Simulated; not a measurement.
**LaZrN2: from a guess to a relaxed structure**

Aim: relax a trial structure of LaZrN2 and see where it ends.

Computed with an electronic-structure code (DFT PBE, scalar-relativistic, plane waves, PAW, unless a step's input says otherwise).

## (1) The starting structure

Symmetry: P6/mmm, No. 191, hexagonal system. Conventional cell: a = 4.340 Å, b = 4.340 Å, c = 4.785 Å, α = 90.00°, β = 90.00°, γ = 120.00°. La (site symmetry 6/mmm) is surrounded by 2 Zr at 2.39 Å and 6 N at 2.51 Å. Zr (site symmetry 6/mmm) is surrounded by 2 La at 2.39 Å. Around N (site symmetry -6m2) lie 3 N at 2.51 Å and 3 La at 2.51 Å.

As a file:

```
CELL_PARAMETERS angstrom
4.34021 0.00000 0.00000
-2.17010 3.75873 0.00000
0.00000 0.00000 4.78521
ATOMIC_POSITIONS crystal
La 0.00000 0.00000 0.50000
Zr 0.00000 0.00000 0.00000
N 0.33333 0.66667 0.50000
N 0.66667 0.33333 0.50000
```

A structure generator made this guess: random cell by space group and Wyckoff sites (P6/mmm, No. 191). The dimensions are guesses.

## (2) Probe: one point on a coarse mesh

Contents of input.yaml:

```yaml
crystal:
  lattice:
    - [4.340206, 0.0, 0.0]
    - [-2.170103, 3.75872865, 0.0]
    - [0.0, 0.0, 4.78521055]
  atoms:
    - { symbol: La, position: [0.0, 0.0, 0.5] }
    - { symbol: Zr, position: [0.0, 0.0, 0.0] }
    - { symbol: "N", position: [0.33333333, 0.66666667, 0.5] }
    - { symbol: "N", position: [0.66666667, 0.33333333, 0.5] }
basis:
  ecutwfc: 420
kpoints:
  mp_grid: { grid: [6, 6, 4] }
hamiltonian:
  xc: pbe
scf:
  occupations: { method: gaussian, width: 0.1 }
  lower_state_search: "off"
output:
  forces: true
  stress: true
  eigenvalues: true
```

Run with:

```console
dft run input.yaml --threads 1 --pin off --max-ram 2560MiB --backend cpu --events-out ev --progress --plain --runs-dir out
```

Standard output, shortened:

```text
[...]
SCF converged after 8 iterations
Free energy (F): -11192.884886 eV
[...]
E sigma→0 (E₀):  -11192.872185 eV
Entropy (-TS):   -0.025400 eV (-6.350 meV/atom)
Fermi energy:    9.919993 eV
[...]
--- Forces (eV/Å), atoms counted from 1 ---
  atom   1  La    -0.00000000     0.00000000     0.00000000
  atom   2  Zr    -0.00000000     0.00000000     0.00000000
  atom   3  N      0.00000000     0.00000000     0.00000000
  atom   4  N     -0.00000000    -0.00000000     0.00000000
[...]
--- Stress (GPa, compression-positive) ---
       -7.664908      -0.000000       0.000000
       -0.000000      -7.664908      -0.000000
        0.000000      -0.000000      35.759700
  P = ⅓ Tr σ = 6.8100 GPa (68.100 kbar)
--- Band table (eV; the first three rows and the last of 21) ---
  k-point 0: bands = ["-39.6563", "-21.0624", "-18.6832", "-17.7117", "-17.7117", "-4.6953", "-4.6953", "-4.1623", "-3.7687", "-1.4496", "5.7211", "5.7211", "7.5895", "8.4897", "8.4904", "8.4904", "9.2495", "9.8574", "10.9084", "10.9084", "11.1562"]
[...]
```

Wall time 2.6 s (1 thread of Intel Xeon at 2.70GHz, shared host); peak memory 0.4 GiB.

The probe gives pressure 6.8 GPa, largest force 0.00 eV/Å, gap on this mesh none (metal). A guess like this is first relaxed loosely on the coarse mesh.

## (3) A loose first relaxation

Changes to input.yaml since step 2:

```diff
@@ -23 +23,6 @@
   eigenvalues: true
+relax:
+  adjacent_minimum: "off"
+  f_tol: 0.04
+  max_steps: 70
+  cell: { stress_tol: 0.4 }
```

Run with:

```console
dft run input.yaml --threads 1 --pin off --max-ram 2560MiB --backend cpu --events-out ev --progress --plain --runs-dir out
```

Standard output:

```text
Warning: RAYON_NUM_THREADS=1 ignored (pool sized by the plan → 1); use --threads N
Engine: dft, x86_64-unknown-linux-gnu
Pseudopotentials: kind: paw
Pseudopotential: La, paw, valence charge 11, recommended cutoff 420 eV (normal), La.paw
Pseudopotential: Zr, paw, valence charge 12, recommended cutoff 420 eV (normal), Zr.paw
Pseudopotential: N, paw, valence charge 5, recommended cutoff 420 eV (normal), N.paw
Functional definition: PBE
  parameter kappa = 0.804
  parameter beta = 0.06672455060314922
  exchange = pbe_x(kappa = kappa, mu = beta*pi^2/3)
  correlation = pbe_c(beta = beta)
Crystal: 4 atoms, lattice volume = 78.064 Å³
Basis set: ecut = 420 eV, 1509 PW (Γ), exchange–correlation on 60×60×64 points (8 copies of the dense FFT grid, shifted against one another)
Bands: 21, of which v1, the nominal top of the filled ones, is band 17 counted from 1 (16 counted from 0)
Symmetry: 24 space group operations
Space group: P6/mmm (ITA 191), of the structure as read, at distance tolerance 4.3e-5 Å
k-points: 21 of 144
Non-local potential: La, projectors of the file, l = 0: 3, l = 1: 2, l = 2: 2, l = 3: 3
Non-local potential: Zr, projectors of the file, l = 0: 3, l = 1: 2, l = 2: 2, l = 3: 2
Non-local potential: N, projectors of the file, l = 0: 2, l = 1: 2, l = 2: 1
PAW form: soft (Blöchl's): semilocal exchange-correlation on the pseudo side does not see the compensation charge
PAW one-centre angular grid: La, 590 points (default); XC on 64 Gauss nodes
PAW one-centre angular grid: Zr, 590 points (default); XC on 64 Gauss nodes
PAW one-centre angular grid: N, 110 points (default); XC on 64 Gauss nodes
Initial density: superposition of atomic densities (neutral atoms: chi_scale 0, normalization atom), corrected by the library's trained network
Initial wavefunctions: pseudopotential atomic-orbital guess
Functional: x = pbe(κ = 0.804, μ = 0.2195149727645171), c = pbe(β = 0.06672455060314922)
SCF iter   1: F=—  HF=-11193.125542 eV  |F-HF|=—  |Δ(HF+E_count)|=         —  Δρ=3.05e-2  dr2=2.22e0  ethr=1.77e-3  ⟨swp⟩=4.7  Hψ=1767  notcnv=0
preconditioner: auto → Kerker (q_TF=auto, 2.364 Å⁻¹)  [metal: Δε(μ)=0.037 eV  Ē_g=8.108 eV  σ=0.100 eV  W_gap=0.20  n_scr=20 (ndim 8)  ℏωp=20.2 eV  f_vac=0.000  D(μ)=6.55/eV (n_scr^D=70)]
SCF iter   2: F=—  HF=-11192.952502 eV  |F-HF|=—  |Δ(HF+E_count)|=   1.73e-1  Δρ=1.53e-2  dr2=5.57e-1  ethr=1.77e-3  ⟨swp⟩=2.0  Hψ=725  notcnv=0  defer=2
SCF iter   3: F=—  HF=-11192.886825 eV  |F-HF|=—  |Δ(HF+E_count)|=   6.57e-2  Δρ=2.88e-3  dr2=1.43e-2  ethr=1.69e-3  ⟨swp⟩=2.1  Hψ=554  notcnv=0  defer=2
SCF iter   4: F=—  HF=-11192.884913 eV  |F-HF|=—  |Δ(HF+E_count)|=   1.91e-3  Δρ=1.14e-3  dr2=2.19e-3  ethr=4.34e-5  ⟨swp⟩=2.0  Hψ=746  notcnv=0  defer=2
SCF iter   5: F=—  HF=-11192.884806 eV  |F-HF|=—  |Δ(HF+E_count)|=   1.07e-4  Δρ=4.02e-4  dr2=2.02e-4  ethr=6.64e-6  ⟨swp⟩=2.0  Hψ=597  notcnv=0  defer=2
SCF iter   6: F=—  HF=-11192.884831 eV  |F-HF|=—  |Δ(HF+E_count)|=   2.49e-5  Δρ=1.55e-4  dr2=2.02e-5  ethr=6.11e-7  ⟨swp⟩=2.0  Hψ=710  notcnv=0  defer=2
SCF iter   7: F=—  HF=-11192.884885 eV  |F-HF|=—  |Δ(HF+E_count)|=   5.43e-5  Δρ=3.06e-5  dr2=8.94e-7  ethr=6.13e-8  ⟨swp⟩=2.2  Hψ=733  notcnv=0  defer=1
SCF iter   8: F=-11192.884886 eV  HF=-11192.884886 eV  |F-HF|=2.91e-8  |Δ(HF+E_count)|=   5.81e-7  Δρ=5.74e-6  dr2=2.33e-8  ethr=3.03e-10  ⟨swp⟩=6.8  Hψ=2281  notcnv=0
SCF 1 converged in 8 iterations: F = -11192.884886 eV  dr2 = 2.33e-8
relax step   1: F+E_penalty+E_count = -11192.88488564 eV  Δ(F+E_penalty+E_count) = +0.000e0 eV  max|allowed force component| = 1.596e-16 eV/Å  Δτ_max = 0.0000 Å  P = +6.810 GPa  Ω = 78.064 Å³  (8 SCF iters, dr2 threshold 1.00e-7 eV, accepted)
Crystal: 4 atoms, lattice volume = 79.823 Å³
Basis set: ecut = 420 eV, 1523 PW (Γ), exchange–correlation on 60×60×64 points (8 copies of the dense FFT grid, shifted against one another)
Initial density: handed on by an earlier stage of this run
Initial wavefunctions: those handed on with the density
iter 1 solved again at ethr=2.21e-3 eV; its pass at ethr=3.10e-3 eV (dr2=7.29e-1 eV) is discarded
SCF iter   1: F=—  HF=-11193.733010 eV  |F-HF|=—  |Δ(HF+E_count)|=         —  Δρ=2.10e-2  dr2=7.30e-1  ethr=2.21e-3  ⟨swp⟩=1.0  Hψ=3042  notcnv=0
preconditioner: auto → Kerker (q_TF=auto, 2.355 Å⁻¹)  [metal: Δε(μ)=0.033 eV  Ē_g=7.795 eV  σ=0.100 eV  W_gap=0.18  n_scr=20 (ndim 8)  ℏωp=19.9 eV  f_vac=0.000  D(μ)=6.36/eV (n_scr^D=72)]
SCF iter   2: F=—  HF=-11193.646736 eV  |F-HF|=—  |Δ(HF+E_count)|=   8.63e-2  Δρ=1.04e-2  dr2=1.91e-1  ethr=2.21e-3  ⟨swp⟩=2.0  Hψ=543  notcnv=0
SCF iter   3: F=—  HF=-11193.612512 eV  |F-HF|=—  |Δ(HF+E_count)|=   3.42e-2  Δρ=2.32e-3  dr2=7.02e-3  ethr=5.78e-4  ⟨swp⟩=2.1  Hψ=593  notcnv=0
SCF iter   4: F=—  HF=-11193.611915 eV  |F-HF|=—  |Δ(HF+E_count)|=   5.98e-4  Δρ=6.64e-4  dr2=8.39e-4  ethr=2.13e-5  ⟨swp⟩=2.4  Hψ=759  notcnv=0
SCF iter   5: F=—  HF=-11193.611918 eV  |F-HF|=—  |Δ(HF+E_count)|=   3.25e-6  Δρ=2.52e-4  dr2=8.63e-5  ethr=2.54e-6  ⟨swp⟩=1.3  Hψ=474  notcnv=0
SCF iter   6: F=—  HF=-11193.611818 eV  |F-HF|=—  |Δ(HF+E_count)|=   1.00e-4  Δρ=5.76e-5  dr2=4.14e-6  ethr=2.61e-7  ⟨swp⟩=2.3  Hψ=731  notcnv=0
SCF iter   7: F=-11193.611819 eV  HF=-11193.611818 eV  |F-HF|=8.26e-8  |Δ(HF+E_count)|=   7.13e-7  Δρ=1.45e-5  dr2=1.65e-7  ethr=1.21e-9  ⟨swp⟩=6.8  Hψ=2448  notcnv=0
SCF 2 converged in 7 iterations: F = -11193.611819 eV  dr2 = 1.65e-7
relax step   2: F+E_penalty+E_count = -11193.61181852 eV  Δ(F+E_penalty+E_count) = -7.269e-1 eV  max|allowed force component| = 8.095e-17 eV/Å  Δτ_max = 0.0000 Å  P = +2.565 GPa  Ω = 79.823 Å³  energy of the carried Pulay correction = -2.746e-3 eV  (7 SCF iters, dr2 threshold 4.00e-7 eV, accepted)
Crystal: 4 atoms, lattice volume = 77.959 Å³
Basis set: ecut = 420 eV, 1529 PW (Γ), exchange–correlation on 60×60×64 points (8 copies of the dense FFT grid, shifted against one another)
iter 1 solved again at ethr=2.53e-3 eV; its pass at ethr=3.10e-3 eV (dr2=8.34e-1 eV) is discarded
SCF iter   1: F=—  HF=-11194.227222 eV  |F-HF|=—  |Δ(HF+E_count)|=         —  Δρ=2.40e-2  dr2=8.34e-1  ethr=2.53e-3  ⟨swp⟩=1.0  Hψ=3294  notcnv=0
preconditioner: auto → Kerker (q_TF=auto, 2.364 Å⁻¹)  [metal: Δε(μ)=0.010 eV  Ē_g=7.805 eV  σ=0.100 eV  W_gap=0.05  n_scr=20 (ndim 8)  ℏωp=20.2 eV  f_vac=0.000  D(μ)=9.31/eV (n_scr^D=120)]
SCF iter   2: F=—  HF=-11194.143878 eV  |F-HF|=—  |Δ(HF+E_count)|=   8.33e-2  Δρ=1.10e-2  dr2=1.93e-1  ethr=2.53e-3  ⟨swp⟩=1.7  Hψ=463  notcnv=0
SCF iter   3: F=—  HF=-11194.117597 eV  |F-HF|=—  |Δ(HF+E_count)|=   2.63e-2  Δρ=2.97e-3  dr2=1.16e-2  ethr=5.85e-4  ⟨swp⟩=2.1  Hψ=652  notcnv=0
SCF iter   4: F=—  HF=-11194.116687 eV  |F-HF|=—  |Δ(HF+E_count)|=   9.10e-4  Δρ=6.59e-4  dr2=4.28e-4  ethr=3.51e-5  ⟨swp⟩=2.0  Hψ=690  notcnv=0
SCF iter   5: F=—  HF=-11194.116746 eV  |F-HF|=—  |Δ(HF+E_count)|=   5.90e-5  Δρ=2.26e-4  dr2=6.53e-5  ethr=1.30e-6  ⟨swp⟩=2.2  Hψ=739  notcnv=0
SCF iter   6: F=—  HF=-11194.116477 eV  |F-HF|=—  |Δ(HF+E_count)|=   2.69e-4  Δρ=7.07e-5  dr2=8.14e-6  ethr=1.98e-7  ⟨swp⟩=2.6  Hψ=743  notcnv=0
SCF iter   7: F=—  HF=-11194.116477 eV  |F-HF|=—  |Δ(HF+E_count)|=   5.11e-7  Δρ=1.87e-5  dr2=6.44e-7  ethr=2.47e-8  ⟨swp⟩=2.5  Hψ=696  notcnv=0
SCF iter   8: F=-11194.116477 eV  HF=-11194.116477 eV  |F-HF|=4.31e-10  |Δ(HF+E_count)|=  2.75e-10  Δρ=3.28e-6  dr2=9.55e-9  ethr=1.21e-9  ⟨swp⟩=5.8  Hψ=2117  notcnv=0
SCF 3 converged in 8 iterations: F = -11194.116477 eV  dr2 = 9.55e-9
relax step   3: F+E_penalty+E_count = -11194.11647681 eV  Δ(F+E_penalty+E_count) = -5.047e-1 eV  max|allowed force component| = 1.527e-16 eV/Å  Δτ_max = 0.0000 Å  P = +4.602 GPa  Ω = 77.959 Å³  energy of the carried Pulay correction = -7.382e-4 eV  (8 SCF iters, dr2 threshold 4.00e-7 eV, accepted)
[... from here on, the SCF cycles and remarks between the steps are left out ...]
relax step   4: F+E_penalty+E_count = -11194.44152203 eV  Δ(F+E_penalty+E_count) = -3.250e-1 eV  max|allowed force component| = 7.401e-17 eV/Å  Δτ_max = 0.0000 Å  P = +3.456 GPa  Ω = 80.903 Å³  energy of the carried Pulay correction = -5.042e-3 eV  (7 SCF iters, dr2 threshold 4.00e-7 eV, accepted)
relax step   5: F+E_penalty+E_count = -11194.73268732 eV  Δ(F+E_penalty+E_count) = -2.912e-1 eV  max|allowed force component| = 1.480e-16 eV/Å  Δτ_max = 0.0000 Å  P = +3.416 GPa  Ω = 82.790 Å³  energy of the carried Pulay correction = -7.886e-3 eV  (7 SCF iters, dr2 threshold 4.00e-7 eV, accepted)
relax step   6: F+E_penalty+E_count = -11194.92385786 eV  Δ(F+E_penalty+E_count) = -1.912e-1 eV  max|allowed force component| = 1.110e-16 eV/Å  Δτ_max = 0.0000 Å  P = +1.797 GPa  Ω = 85.373 Å³  energy of the carried Pulay correction = -1.153e-2 eV  (7 SCF iters, dr2 threshold 4.00e-7 eV, accepted)
relax step   7: F+E_penalty+E_count = -11194.98470055 eV  Δ(F+E_penalty+E_count) = -6.084e-2 eV  max|allowed force component| = 1.434e-16 eV/Å  Δτ_max = 0.0000 Å  P = -0.369 GPa  Ω = 88.256 Å³  energy of the carried Pulay correction = -1.546e-2 eV  (7 SCF iters, dr2 threshold 4.00e-7 eV, accepted)
relax step   8: F+E_penalty+E_count = -11194.98583374 eV  Δ(F+E_penalty+E_count) = -1.133e-3 eV  max|allowed force component| = 2.752e-16 eV/Å  Δτ_max = 0.0000 Å  P = -0.060 GPa  Ω = 87.818 Å³  energy of the carried Pulay correction = -1.492e-2 eV  (6 SCF iters, dr2 threshold 4.00e-7 eV, accepted)
relax step   9: F+E_penalty+E_count = -11195.26589783 eV  Δ(F+E_penalty+E_count) = -2.801e-1 eV  max|allowed force component| = 2.880e-16 eV/Å  Δτ_max = 0.0000 Å  P = +2.425 GPa  Ω = 87.818 Å³  stress off target by 7.04e0 GPa  SCF on the basis re-selected at this cell (its energy is not comparable with the rows above)  (8 SCF iters)
relax step  10: F+E_penalty+E_count = -11195.37167165 eV  Δ(F+E_penalty+E_count) = -1.058e-1 eV  max|allowed force component| = 2.220e-16 eV/Å  Δτ_max = 0.0000 Å  P = +1.320 GPa  Ω = 90.935 Å³  energy of the carried Pulay correction = -4.527e-3 eV  (7 SCF iters, dr2 threshold 4.00e-7 eV, accepted)
relax step  11: F+E_penalty+E_count = -11195.41508520 eV  Δ(F+E_penalty+E_count) = -4.341e-2 eV  max|allowed force component| = 1.619e-16 eV/Å  Δτ_max = 0.0000 Å  P = +0.347 GPa  Ω = 94.364 Å³  energy of the carried Pulay correction = -1.091e-2 eV  (7 SCF iters, dr2 threshold 4.00e-7 eV, accepted)
relax step  12: F+E_penalty+E_count = -11195.41783310 eV  Δ(F+E_penalty+E_count) = -2.748e-3 eV  max|allowed force component| = 4.950e-16 eV/Å  Δτ_max = 0.0000 Å  P = +0.068 GPa  Ω = 95.682 Å³  energy of the carried Pulay correction = -1.381e-2 eV  (6 SCF iters, dr2 threshold 4.00e-7 eV, accepted)
relax step  13: F+E_penalty+E_count = -11195.44110433 eV  Δ(F+E_penalty+E_count) = -2.327e-2 eV  max|allowed force component| = 5.181e-16 eV/Å  Δτ_max = 0.0000 Å  P = +0.187 GPa  Ω = 95.682 Å³  stress off target by 7.00e-1 GPa  SCF on the basis re-selected at this cell (its energy is not comparable with the rows above)  (6 SCF iters)
relax step  14: F+E_penalty+E_count = -11195.44293091 eV  Δ(F+E_penalty+E_count) = -1.827e-3 eV  max|allowed force component| = 1.480e-16 eV/Å  Δτ_max = 0.0000 Å  P = +0.037 GPa  Ω = 96.725 Å³  energy of the carried Pulay correction = -1.297e-3 eV  (6 SCF iters, dr2 threshold 4.00e-7 eV, accepted)
iter 1 solved again at ethr=7.77e-7 eV; its pass at ethr=3.10e-3 eV (dr2=2.56e-4 eV) is discarded
SCF iter   1: F=—  HF=-11195.444215 eV  |F-HF|=—  |Δ(HF+E_count)|=         —  Δρ=5.73e-5  dr2=2.15e-6  ethr=7.77e-7  ⟨swp⟩=3.0  Hψ=3249  notcnv=0
preconditioner: auto → Kerker (q_TF=auto, 2.281 Å⁻¹)  [metal: Δε(μ)=0.004 eV  Ē_g=7.393 eV  σ=0.100 eV  W_gap=0.02  n_scr=22 (ndim 8)  ℏωp=18.1 eV  f_vac=0.000  D(μ)=8.95/eV (n_scr^D=122)]
SCF iter   2: F=—  HF=-11195.444229 eV  |F-HF|=—  |Δ(HF+E_count)|=   1.37e-5  Δρ=2.92e-5  dr2=4.99e-7  ethr=6.53e-9  ⟨swp⟩=2.0  Hψ=620  notcnv=0
SCF iter   3: F=—  HF=-11195.444230 eV  |F-HF|=—  |Δ(HF+E_count)|=   7.48e-7  Δρ=3.98e-6  dr2=1.68e-8  ethr=1.51e-9  ⟨swp⟩=2.1  Hψ=626  notcnv=0
SCF iter   4: F=—  HF=-11195.444230 eV  |F-HF|=—  |Δ(HF+E_count)|=   4.36e-9  Δρ=1.64e-6  dr2=3.20e-9  ethr=5.10e-11  ⟨swp⟩=2.1  Hψ=709  notcnv=0
iter 5 did not close the SCF: its close was put off for the readings that it lacked (scf_convergence_deferred on its scf_iter line)
SCF iter   5: F=-11195.444230 eV  HF=-11195.444230 eV  |F-HF|=0.00e0  |Δ(HF+E_count)|=  3.47e-10  Δρ=5.11e-7  dr2=2.24e-10  ethr=9.69e-12  ⟨swp⟩=2.0  Hψ=611  notcnv=0
SCF iter   6: F=-11195.444230 eV  HF=-11195.444230 eV  |F-HF|=0.00e0  |Δ(HF+E_count)|=  8.91e-11  Δρ=7.03e-8  dr2=4.58e-12  ethr=1.00e-12  ⟨swp⟩=2.4  Hψ=1495  notcnv=0
SCF 15 converged in 6 iterations: F = -11195.444230 eV  dr2 = 4.58e-12
relax step  15: F+E_penalty+E_count = -11195.44422966 eV  Δ(F+E_penalty+E_count) = -1.299e-3 eV  max|allowed force component| = 1.989e-16 eV/Å  Δτ_max = 0.0000 Å  P = +0.042 GPa  Ω = 96.725 Å³  stress off target by 1.96e-1 GPa  SCF on the basis re-selected at this cell (its energy is not comparable with the rows above)  (6 SCF iters)
basis re-selected at this cell: Δ(F+E_penalty+E_count) = -1.299e-3 eV, ΔP = +0.005 GPa vs the last step (what re-selecting the basis moved, of the pressure what is left beyond the Pulay correction that the steps carried, after the strain that the cell walked since its last selection, with what the two solves' SCF thresholds leave and, on support functions, any second-order correction that the steps lacked; it is no measure of the basis error at this ecutwfc). This SCF's stress stands 1.96e-1 GPa from its target on what of the cell is left free (relax.cell.stress_tol is 4.00e-1 GPa) and its largest allowed force component is 1.99e-16 eV/Å (relax.f_tol is 4.00e-2 eV/Å): within both
SCF converged after 6 iterations
Free energy (F): -11195.444230 eV
Harris-Foulkes:  -11195.444230 eV  (|F-HF|=0.00e0)
Internal energy: -11195.399514 eV  (E = F + TS)
E sigma→0 (E₀):  -11195.421872 eV
Entropy (-TS):   -0.044716 eV (-11.179 meV/atom)
Fermi energy:    7.432104 eV
--- Per-component energies (eV) ---
  E_band       = -240.808500
  E_kinetic    = 772.979493
  E_local      = -2011.771284  (includes V_loc(G=0)·N_el)
  E_nonlocal   = 273.988888
  E_hartree    = 694.020449
  E_xc         = -414.839263
  E_vxc        = -482.742754  (∫ρ·V_xc dr)
  E_paw        = -8624.567073  (= ΣΔE_a)
  E_vpaw       = -181.303988  (= ΣTr[D̂ρ^β])
  E_aug_tail   = 0.000197  (compensation charges beyond the density's cutoff)
  E_ewald      = -1885.210920
  E_smearing   = -0.044716  (= −TS)
  E_closure    = 0.000000  (closes the sum)
  Σ components = -11195.444230   (vs F -11195.444230, Δ=0.00e0)
--- Forces (eV/Å), atoms counted from 1 ---
  atom   1  La     0.00000000    -0.00000000     0.00000000
  atom   2  Zr    -0.00000000     0.00000000     0.00000000
  atom   3  N      0.00000000     0.00000000    -0.00000000
  atom   4  N     -0.00000000    -0.00000000     0.00000000
  max |Σ_I F_I| component: 1.85e-17 eV/Å
--- Stress (GPa, compression-positive) ---
       -0.034159      -0.000000      -0.000000
       -0.000000      -0.034159       0.000000
       -0.000000       0.000000       0.195739
  P = ⅓ Tr σ = 0.0425 GPa (0.425 kbar)
--- Band table (eV; the first three rows and the last of 21) ---
  k-point 0: bands = ["-42.8135", "-22.9068", "-20.7791", "-20.7306", "-20.7306", "-6.9660", "-6.7757", "-6.7757", "-6.4210", "-3.5437", "2.6047", "2.6047", "4.4452", "5.1672", "6.7474", "7.8940", "7.8940", "7.8963", "8.4997", "8.4997", "9.7770"]
  k-point 1: bands = ["-42.8135", "-22.9091", "-20.7750", "-20.7306", "-20.7306", "-6.9864", "-6.7761", "-6.7761", "-6.4207", "-3.5437", "2.6054", "2.6054", "4.3380", "5.5559", "6.9852", "7.8860", "7.8860", "7.8937", "8.5653", "8.5653", "9.3577"]
  k-point 2: bands = ["-42.8135", "-22.9114", "-20.7709", "-20.7306", "-20.7306", "-7.0068", "-6.7764", "-6.7764", "-6.4205", "-3.5437", "2.6062", "2.6062", "4.2599", "5.9878", "7.7889", "7.8780", "7.8780", "7.8876", "7.8905", "8.6352", "8.6352"]
  k-point 20: bands = ["-42.8095", "-22.7437", "-20.7715", "-20.7715", "-20.7631", "-9.0304", "-9.0304", "-6.8100", "-2.6236", "-2.6236", "3.5378", "5.2022", "5.2022", "7.5287", "7.5287", "7.6467", "7.6467", "7.6575", "7.6575", "8.1048", "8.1470"]
--- Relaxed structure (12 steps of the walk, 12 accepted, 3 SCFs on fresh bases) ---
  F+E_penalty+E_count = -11195.44422966 eV   max|allowed force component| = 1.989e-16 eV/Å   (the final SCF, on the basis selected at the relaxed cell)
  cell:  # Å, volume = 96.7249 Å³
    - [4.04021884956396, -1.6632791181567565e-32, -3.7812910868433866e-33]
    - [-2.02010942478198, 3.498932160571128, -1.6910615641461823e-32]
    - [5.031539265382174e-33, -2.3935751076746626e-32, 6.8422333365033055]
  atoms:
    - { symbol: La, position: [-3.827206184752102e-34, 6.564979730701067e-35, 0.49999999999999994] }
    - { symbol: Zr, position: [-2.298485492338434e-34, -5.6416126628869875e-34, 0.0] }
    - { symbol: N, position: [0.33333333333333326, 0.6666666666666665, 0.49999999999999994] }
    - { symbol: N, position: [0.6666666666666666, 0.33333333333333326, 0.49999999999999994] }
```

It took 54 s on 1 thread of Intel Xeon at 2.70GHz, shared host; peak memory 0.43 GiB.

Relaxation path:

```
step  E - E(step 1) (eV/cell)  largest force component (eV/Å)  pressure (GPa)  volume (Å³)
   1                   0.0000                          0.0000            6.81        78.06
   2                  -0.7269                          0.0000            2.57        79.82
   3                  -1.2316                          0.0000            4.60        77.96
   4                  -1.5566                          0.0000            3.46        80.90
   5                  -1.8478                          0.0000            3.42        82.79
   6                  -2.0390                          0.0000            1.80        85.37
   7                  -2.0998                          0.0000           -0.37        88.26
   8                  -2.1009                          0.0000           -0.06        87.82
   9                  -2.3810                          0.0000            2.43        87.82
  10                  -2.4868                          0.0000            1.32        90.94
  11                  -2.5302                          0.0000            0.35        94.36
  12                  -2.5329                          0.0000            0.07        95.68
  13                  -2.5562                          0.0000            0.19        95.68
  14                  -2.5580                          0.0000            0.04        96.72
  15                  -2.5593                          0.0000            0.04        96.72
```

Step 1 is the start. Steps 9, 13, 15 each repeat the geometry before them on a plane-wave basis chosen anew, so the energy can jump there without any move.

|  | before | after | change |
| --- | --- | --- | --- |
| a (Å) | 4.340 | 4.040 | -6.9 % |
| b (Å) | 4.340 | 4.040 | -6.9 % |
| c (Å) | 4.785 | 6.842 | +43.0 % |
| volume (Å³/atom) | 19.52 | 24.18 | +23.9 % |
| shortest distance (Å) | 2.393 | 2.333 | -2.5 % |
| space group (0.01 Å) | P6/mmm | P6/mmm | same |

Forces and stress were held to the start's 24 operations: a distortion of lower symmetry was not tested.

(Part 1 of 3 ends here.)
